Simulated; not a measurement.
I need a comparison of dispersion corrections of CH6BIOSi, SMILES CB(O)[SiH2]I. Use the program through its Python package. Level of theory (for the species named): r2SCAN, def2-SVP basis, multiplicity 1, D3BJ dispersion.

```tsv
atom	x (Å)	y (Å)	z (Å)
C	-1.0527	0.8510	-0.6239
B	0.1111	-0.1237	-0.5429
O	0.9149	-0.3781	-1.7275
Si	0.5633	-1.0242	1.1255
I	0.9902	0.6204	2.8587
H	-1.1654	1.3290	-1.6632
H	-0.9220	1.7262	0.0907
H	-2.0078	0.3837	-0.4027
H	1.6786	0.3078	-1.6154
H	1.6496	-1.9221	0.9756
H	-0.6946	-1.8270	1.5458
```

`disp_ch6biosi.py`
```python
"""Dispersion corrections for CH6BIOSi."""

import warnings

import dft as az

config = {
    "basis_set": "def2-SVP",
}

warnings.simplefilter("ignore", az.DeckWarning)

geometry_ang = [
    ("C", (-1.0527, 0.851, -0.6239)),
    ("B", (0.1111, -0.1237, -0.5429)),
    ("O", (0.9149, -0.3781, -1.7275)),
    ("Si", (0.5633, -1.0242, 1.1255)),
    ("I", (0.9902, 0.6204, 2.8587)),
    ("H", (-1.1654, 1.329, -1.6632)),
    ("H", (-0.922, 1.7262, 0.0907)),
    ("H", (-2.0078, 0.3837, -0.4027)),
    ("H", (1.6786, 0.3078, -1.6154)),
    ("H", (1.6496, -1.9221, 0.9756)),
    ("H", (-0.6946, -1.827, 1.5458)),
]
mol = az.Crystal.molecule()
for symbol, xyz in geometry_ang:
    mol = mol.atom(symbol, xyz)

job = mol.calculation().basis(gaussian=config["basis_set"])
for name in ["r2scan", "pbe"]:
    for correction in ("d3bj", "d4"):
        report = job.functional(name, dispersion=correction).run(threads=1, backend="cpu").report
        print(f"{name:8s} {correction:5s} total {report['free_energy_ev']:.5f} eV, of which dispersion {1000 * report['dispersion']['energy']['ev']:.2f} meV")
```

```console
$ python disp_ch6biosi.py
r2scan   d3bj  total -19832.83982 eV, of which dispersion -82.30 meV
r2scan   d4    total -19832.82473 eV, of which dispersion -67.21 meV
pbe      d3bj  total -19823.36737 eV, of which dispersion -274.50 meV
pbe      d4    total -19823.36442 eV, of which dispersion -271.55 meV
```

What to keep in mind:
- Total energies depend on the basis set; only differences at equal settings carry meaning.
- The geometry is a force-field or estimated start, not a minimum of this method, and the basis set is short of its limit. D4 holds the three-body term, and d3bj doesn't.
- def2 sets replace the cores of elements past krypton by effective core potentials.
- A dispersion term here runs with damping parameters fitted for another variant or functional.
- The script silences the warnings on its input, which a real study should read.
- Run time: 25 s on 1 thread of Arm Neoverse V1, on a shared host, peak memory 0.24 GiB.

(Lines on the test bed's own set-up are left out of the output.)
